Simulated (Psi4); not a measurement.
**C2H3BrO (acetyl bromide): levels of theory compared**

We compute a comparison of 3 runs (HF/3-21G, B3LYP/6-31G*, HSE06/6-31G*) of C2H3BrO (acetyl bromide). 

The results are computed with Psi4 1.11.

### Step 1. The structure to begin with

The species is C2H3BrO (7 atoms), meant as a singlet with charge 0. SMILES: `CC(=O)Br`. The C1–H6 distance was set to 1.418 Å, away from the relaxed value.

Bond lengths: C1–C2 1.490 Å, C2–O3 1.176 Å, C2–Br4 1.977 Å, C1–H5 1.089 Å, C1–H7 1.091 Å. Angles: C1–C2–O3 128.3°, C1–C2–Br4 111.6°, O3–C2–Br4 120.1°, C2–C1–H5 109.4°, C2–C1–H7 109.3°, H5–C1–H7 110.7°. A long bond or contact: C1–H6 1.418 Å.

### Step 2. A single-point energy at HF/3-21G (run 1)

calc.py

```python
import psi4

psi4.set_memory('1600 MB')
psi4.set_num_threads(1)
psi4.core.set_output_file('run.log', False)

mol = psi4.geometry("""
0 1
C      0.515371     0.351729     0.331352
C     -0.148069    -0.968621     0.140102
O     -0.411349    -1.776481     0.952472
Br    -0.593829    -1.289561    -1.759068
H      0.745201     0.491049     1.387182
H     -0.343270     1.379670    -0.135480
H      1.424871     0.388879    -0.270168
symmetry c1
""")

psi4.set_options({
    'basis': '3-21G',
    'reference': 'rhf',
    'puream': True,
    'e_convergence': 1e-09,
    'd_convergence': 1e-08,
    'scf_type': 'pk',
})

e_tot, wfn = psi4.energy('hf', return_wfn=True)
psi4.oeprop(wfn, 'MAYER_INDICES', 'LOWDIN_CHARGES', 'DIPOLE')
print(f'total energy {e_tot:.8f} hartree = {e_tot * 27.211386:.5f} eV')
```

Run with:

```console
python calc.py
```

run.log:

```text
[...]
  Running in c1 symmetry.
[...]
  Nuclear repulsion =  227.764215704872299
[...]
  Multiplicity = 1
[...]
  Nalpha       = 29
  Nbeta        = 29
[...]
    Number of basis functions: 55
[...]
   @RHF iter   1: -2711.32000029184019   -2.16547e+00   1.05118e-02 DIIS/ADIIS
[...]
   @RHF iter  13: -2711.49399270843514   -8.64020e-12   9.25004e-09 DIIS
[...]
  @RHF Final Energy: -2711.49399270843514
   => Energetics <=
    Nuclear Repulsion Energy =            227.7642157048722993
    One-Electron Energy =               -4229.6650871996307615
    Two-Electron Energy =                1290.4068787863234320
    Total Energy =                      -2711.4939927084351439
[...]
 Multipole Moments:
 ------------------------------------------------------------------------------------
     Multipole            Electronic (a.u.)      Nuclear  (a.u.)        Total (a.u.)
 ------------------------------------------------------------------------------------
 L = 1.  Multiply by 2.5417464519 to convert [e a0] to [Debye]
 Dipole X            :         -3.9740785            4.5434813            0.5694027
 Dipole Y            :         -5.6582136            6.7517902            1.0935766
 Dipole Z            :        -10.2371927           10.3681163            0.1309236
 Magnitude           :                                                    1.2398670
[...]
```

Standard output:

```text
total energy -2711.49399271 hartree = -73783.50967 eV
```

It took 1.6 s on 1 thread of Intel Xeon Platinum 8488C (Sapphire Rapids), shared host; peak memory 0.21 GiB.

### Step 3. The energy at B3LYP/6-31G(d) (spherical functions) (run 2)

run.py

```python
import psi4

psi4.set_memory(1600000000)
psi4.set_num_threads(1)
psi4.set_output_file('psi4.out', False)

m = psi4.geometry("""
C      0.97391004     0.66467148     0.62616453
C     -0.27980986    -1.83042841     0.26475441
O     -0.77733695    -3.35706256     1.79991122
Br    -1.12217417    -2.43691711    -3.32415675
H      1.40822580     0.92794812     2.62139407
H     -0.64868629     2.60719844    -0.25602010
H      2.69261595     0.73487481    -0.51054353
units au
symmetry c1
no_reorient
no_com
""")

psi4.set_options({
    'basis': '6-31G*',
    'puream': True,
    'e_convergence': 1e-09,
    'd_convergence': 1e-08,
    'scf_type': 'pk',
    'dft_radial_points': 99,
    'dft_spherical_points': 590,
})

e, wfn = psi4.energy('b3lyp', return_wfn=True)
psi4.oeprop(wfn, 'MAYER_INDICES', 'MULLIKEN_CHARGES', 'WIBERG_LOWDIN_INDICES', title='B3LYP')
print(f'total energy {e:.8f} hartree = {e * 27.211386:.5f} eV')
```

Run with:

```console
python run.py
```

psi4.out:

```text
[...]
  Running in c1 symmetry.
[...]
  Nuclear repulsion =  227.764215995254318
[...]
  Multiplicity = 1
[...]
  Nalpha       = 29
  Nbeta        = 29
[...]
    Number of basis functions: 80
[...]
   @RKS iter   1: -2726.62256817259322   -1.50189e+00   1.96376e-02 DIIS/ADIIS
[...]
   @RKS iter  12: -2727.08255036761193   -5.91172e-12   9.76545e-09 DIIS
[...]
  @RKS Final Energy: -2727.08255036761193
   => Energetics <=
    Nuclear Repulsion Energy =            227.7642159952543182
    One-Electron Energy =               -4242.6345118285744320
    Two-Electron Energy =                1377.7637757683000927
    DFT Exchange-Correlation Energy =     -89.9760303025920791
    Empirical Dispersion Energy =           0.0000000000000000
    VV10 Nonlocal Energy =                  0.0000000000000000
    Total Energy =                      -2727.0825503676119297
[...]
 Multipole Moments:
 ------------------------------------------------------------------------------------
     Multipole            Electronic (a.u.)      Nuclear  (a.u.)        Total (a.u.)
 ------------------------------------------------------------------------------------
 L = 1.  Multiply by 2.5417464519 to convert [e a0] to [Debye]
 Dipole X            :         38.3973779          -37.8780350            0.5193429
 Dipole Y            :        115.8219071         -114.8731195            0.9487875
 Dipole Z            :         94.9930625          -94.7458524            0.2472101
 Magnitude           :                                                    1.1095169
[...]
```

The script printed:

```text
total energy -2727.08255037 hartree = -74207.69593 eV
```

It took 11 s on 1 thread of Intel Xeon Platinum 8488C (Sapphire Rapids), shared host; peak memory 0.99 GiB.

### Step 4. Energy and gradient at HSE06/6-31G(d) (spherical functions) (run 3)

calc.dat

```
memory 1600 MB

molecule {
  0 1
  C
  C 1 1.489984
  O 2 1.175542 1 128.31648
  Br 2 1.977006 3 120.11872 1 -179.99593
  H 1 1.089499 2 109.36811 3 0.0432
  H 1 1.4184 5 110.73104 2 120.49983
  H 1 1.091053 5 110.73714 6 118.98424
  symmetry c1
}

set basis 6-31G*
set puream true
set e_convergence 1e-09
set d_convergence 1e-08
set scf_type pk
set dft_radial_points 99
set dft_spherical_points 590

result, w = gradient('hse06', return_wfn=True)
```

Run with:

```console
psi4 -i calc.dat -o calc.out -n 1
```

calc.out:

```text
[...]
  Running in c1 symmetry.
[...]
  Nuclear repulsion =  227.764206557969516
[...]
  Multiplicity = 1
[...]
  Nalpha       = 29
  Nbeta        = 29
[...]
    Number of basis functions: 80
[...]
   @RKS iter   1: -2726.14586606985813   -1.51448e+00   1.91832e-02 DIIS/ADIIS
[...]
   @RKS iter  12: -2726.57827835947455    6.36646e-12   8.71059e-09 DIIS
[...]
  @RKS Final Energy: -2726.57827835947455
   => Energetics <=
    Nuclear Repulsion Energy =            227.7642065579695156
    One-Electron Energy =               -4242.6131342142907670
    Two-Electron Energy =                1373.1718360550376019
    DFT Exchange-Correlation Energy =     -84.9011867581907325
    Empirical Dispersion Energy =           0.0000000000000000
    VV10 Nonlocal Energy =                  0.0000000000000000
    Total Energy =                      -2726.5782783594745524
[...]
  -Total Gradient:
     Atom            X                  Y                   Z
    ------   -----------------  -----------------  -----------------
       1       -0.062746964573    -0.038625974306     0.025650445954
       2       -0.005166580639    -0.013574956698     0.009714228314
       3        0.000309237466     0.014201359979    -0.009100397076
       4        0.000748316516    -0.003789220912    -0.002066296267
       5       -0.004253576994     0.000124391999     0.002515236358
       6        0.074223364389     0.045534510471    -0.030141132811
       7       -0.003112648744    -0.003857971261     0.003429542180
[...]
```

Run time: 39 s. Hardware: 1 thread of Intel Xeon Platinum 8488C (Sapphire Rapids), shared host; peak memory 1 GiB.

### Step 5. All runs side by side

```csv
run,level,properties,integration grid,energy (Eh),dipole moment (D),HOMO energy (eV),LUMO energy (eV),wall time
1,HF/3-21G,"(mayer, lowdin, dipole)",–,-2711.493993,3.15,-11.13,3.11,1.6 s
2,B3LYP/6-31G* (spherical functions),"(mayer, mulliken, wiberg)",99 radial × 590 angular,-2727.082550,2.82,-7.79,-1.47,11 s
3,HSE06/6-31G* (spherical functions),–,99 radial × 590 angular,-2726.578278,2.86,-7.69,-1.64,39 s
```

### Step 6. Summary of results

| quantity | value |
| --- | --- |
| run 3: total energy | -2726.57828 Eh |
| run 3: dipole moment | 2.86 D |
| run 3: HOMO energy | -7.69 eV |
| run 3: LUMO energy | -1.64 eV |
| run 3: HOMO–LUMO gap | 6.04 eV |
| run 3: largest force on an atom | 4.738 eV/Å |

The dipole moment (its size) runs from 2.82 D (B3LYP/6-31G*) to 3.15 D (HF/3-21G). The two ends differ in method and basis. The HOMO–LUMO gap runs from 6.04 eV (HSE06/6-31G*) to 14.24 eV (HF/3-21G). Totals of different functionals can't be ranked against each other. All runs together took 52 s, the longest 39 s.
